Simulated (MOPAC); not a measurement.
**C2H2ClSi (SMILES C#C[SiH]Cl) at PM7-**

What is the vertical ionisation energy of C2H2ClSi at PM7-? 

The calculation is run with MOPAC 23.2.5.

12 further runs of the same task are left out: 12 set aside as unsound or not needed.

## Step 1: The system as given

The species is C2H2ClSi (6 atoms), meant as a doublet with charge 0. As SMILES, `C#C[SiH]Cl`. The shape was relaxed beforehand at PM7-.

Bond lengths: C1–C2 1.295 Å, C2–Si3 1.665 Å, Si3–Cl4 1.991 Å, C1–H5 1.025 Å, Si3–H6 1.442 Å. Angles: C1–C2–Si3 178.4°, C2–Si3–Cl4 119.4°, C2–C1–H5 179.9°, C2–Si3–H6 122.8°, Cl4–Si3–H6 117.8°.

## Step 2: Vibrational wavenumbers at PM7-

Contents of job.mop:

```
FORCE DOUBLET THERMO PM7- THREADS=1 AUX(PRECISION=6)
job C2H2ClSi

C      0.770223 +1     0.629223 +1    -1.523839 +1
C      0.338794 +1     0.171658 +1    -0.391352 +1
Si    -0.247346 +1    -0.441835 +1     1.041361 +1
Cl    -1.756689 +1    -1.740502 +1     1.005383 +1
H      1.113485 +1     0.992765 +1    -2.418959 +1
H      0.291997 +1    -0.073752 +1     2.327359 +1
```

Run with:

```bash
mopac job.mop
```

job.out:

```text
MOPAC v23.2.5
PM7- CALCULATION RESULTS
[...]
           Empirical Formula: C2 H2 Si Cl  =     6 atoms
      MOLECULAR POINT GROUP   :   Cs
[...]
 DIPOLE           X         Y         Z       TOTAL
 POINT-CHG.    -1.155    -1.873    -0.005     2.201
 HYBRID        -0.617     0.631     0.002     0.882
 SUM           -1.772    -1.243    -0.003     2.164
          GRADIENT NORM =   0.02163
[...]
          ZERO POINT ENERGY      17.902 KCAL/MOL
[...]
 FREQUENCY           116.30         C 2 -- Si3         +35.2% (373.9%)     13.3%
[...]
 FREQUENCY           266.29         C 1 -- C 2         +52.9% (117.4%)      0.0%
[...]
 FREQUENCY           851.65         C 1 -- H 5         +94.0% ( 97.7%)      0.0%
[...]
 FREQUENCY          2352.26         Si3 -- H 6         +99.6% (100.0%)    100.0%
[...]
 FREQUENCY          2469.04         C 1 -- C 2         +50.9% ( 83.3%)    100.0%
[...]
 FREQUENCY          2932.96         C 1 -- H 5         +67.9% ( 90.3%)    100.0%
[...]
   TEMP. (K)   PARTITION FUNCTION   H.O.F.    ENTHALPY  HEAT CAPACITY ENTROPY
                                   KCAL/MOL   CAL/MOLE    CAL/K/MOL  CAL/K/MOL
 298.00  VIB.     0.5466D+01                  1492.0257    10.6726     8.3821
         ROT.     0.9903D+05                   888.2803     2.9808    25.8399
         INT.     0.5413D+06                  2380.3060    13.6534    34.2221
         TRA.     0.8196D+27                  1480.4672     4.9680    39.3876
         TOT.                       17.474    3860.7732    18.6215    73.6097
 200.00  VIB.     0.2465D+01                   606.5702     7.1930     4.8254
         ROT.     0.5445D+05                   596.1613     2.9808    24.6512
[...]
           FORCE CONSTANT IN CARTESIAN COORDINATES (Millidynes/A)
    ATOM   CHEMICAL       X               Y               Z
   NUMBER   SYMBOL  FORCE CONSTANT  FORCE CONSTANT  FORCE CONSTANT
      1       C       28.050288        1.037533        0.974408
      2       C       26.085373        0.859662        0.607240
      3      Si        5.253772        4.905308        0.546457
      4      Cl        0.883599        2.660826        0.035094
      5       H        4.329059        0.343864        0.316274
      6       H        1.206154        2.249797        0.066909
[...]
 * JOB ENDED NORMALLY *
[...]
```

It took 0.3 s on 1 thread of AMD EPYC 7R13 (Zen 3), shared host.

## Step 3: The singlet cation: the energy at PM7-

Edit job.mop of step 2 so:

```diff
@@ -1,3 +1,3 @@
-FORCE DOUBLET THERMO PM7- THREADS=1 AUX(PRECISION=6)
-job C2H2ClSi
+CHARGE=1 DISP 1SCF PM7- THREADS=1 AUX(PRECISION=6)
+C2H2ClSi charge 1
```

Run with:

```bash
mopac job.mop
```

job.out, cut to the lines that bear on the results:

```text
MOPAC v23.2.5
PM7- CALCULATION RESULTS
[...]
           Empirical Formula: C2 H2 Si Cl  =     6 atoms
      MOLECULAR POINT GROUP   :   Cs
[...]
     SCF FIELD WAS ACHIEVED
[...]
     *    WARNING - An energy term is incorrect or missing!
     *    FINAL HEAT OF FORMATION     =    218.80145 KCAL/MOL
     *    SUM OF CONTRIBUTIONS TO HoF =    215.69679 KCAL/MOL
     *                     DIFFERENCE =      3.10466 KCAL/MOL
          TOTAL ENERGY            =       -631.69441 EV
          ELECTRONIC ENERGY       =      -1533.12899 EV
          CORE-CORE REPULSION     =        901.43458 EV
          COSMO AREA              =        123.21 SQUARE ANGSTROMS
          COSMO VOLUME            =        110.75 CUBIC ANGSTROMS
          IONIZATION POTENTIAL    =         16.581430 EV
          HOMO LUMO ENERGIES (EV) =        -16.581 -7.991
          NO. OF FILLED LEVELS    =         10
          MOLECULAR WEIGHT        =         89.5763         POINT GROUP:  Cs
[...]
                             CARTESIAN COORDINATES
   1    C        0.770223000     0.629223000    -1.523839000
   2    C        0.338794000     0.171658000    -0.391352000
   3   Si       -0.247346000    -0.441835000     1.041361000
   4   Cl       -1.756689000    -1.740502000     1.005383000
   5    H        1.113485000     0.992765000    -2.418959000
   6    H        0.291997000    -0.073752000     2.327359000
           Empirical Formula: C2 H2 Si Cl  =     6 atoms
      MOLECULAR POINT GROUP   :   Cs
[...]
              NET ATOMIC CHARGES AND DIPOLE CONTRIBUTIONS
  ATOM NO.   TYPE          CHARGE      No. of ELECS.   s-Pop       p-Pop       d-Pop
    1          C           0.273565        3.7264     1.21449     2.51195
    2          C          -0.386735        4.3867     1.11112     3.27561
    3         Si           0.620871        3.3791     0.98076     2.24037     0.15800
    4         Cl           0.111187        6.8888     1.98233     4.90406     0.00242
    5          H           0.219383        0.7806     0.78062
    6          H           0.161729        0.8383     0.83827
 DIPOLE           X         Y         Z       TOTAL
 POINT-CHG.     3.029     2.658    -0.615     4.077
 HYBRID         0.053     0.091    -0.604     0.613
 SUM            3.082     2.750    -1.219     4.307
[...]
 * JOB ENDED NORMALLY *
[...]
```

Run time: 0.04 s. Hardware: 1 thread of AMD EPYC 7R13 (Zen 3), shared host.

## Step 4: What came out

Level: PM7-.

| quantity | value |
| --- | --- |
| run 2, PM7-: heat of formation | 17.5 kcal/mol |
| run 2, PM7-: lowest harmonic wavenumber | 116 cm⁻¹ |
| run 2, PM7-: highest harmonic wavenumber | 2933 cm⁻¹ |
| run 2, PM7-: zero-point energy | 74.9 kJ/mol |
| singlet cation: total energy | -23.21434 Eh |
| singlet cation: HOMO energy | -16.58 eV |
| singlet cation: LUMO energy | -7.99 eV |
| singlet cation: HOMO–LUMO gap | 8.59 eV |
| singlet cation: heat of formation | 218.8 kcal/mol |
| vertical ionisation energy (to the singlet cation) | 8.730 eV |

**Reading.** The vertical ionisation energy comes to 8.73 eV (842 kJ/mol). Only the singlet of the ionised species was computed; a triplet could lie lower. All 12 modes (run 2, PM7-) are real, so the shape is a minimum at this level.
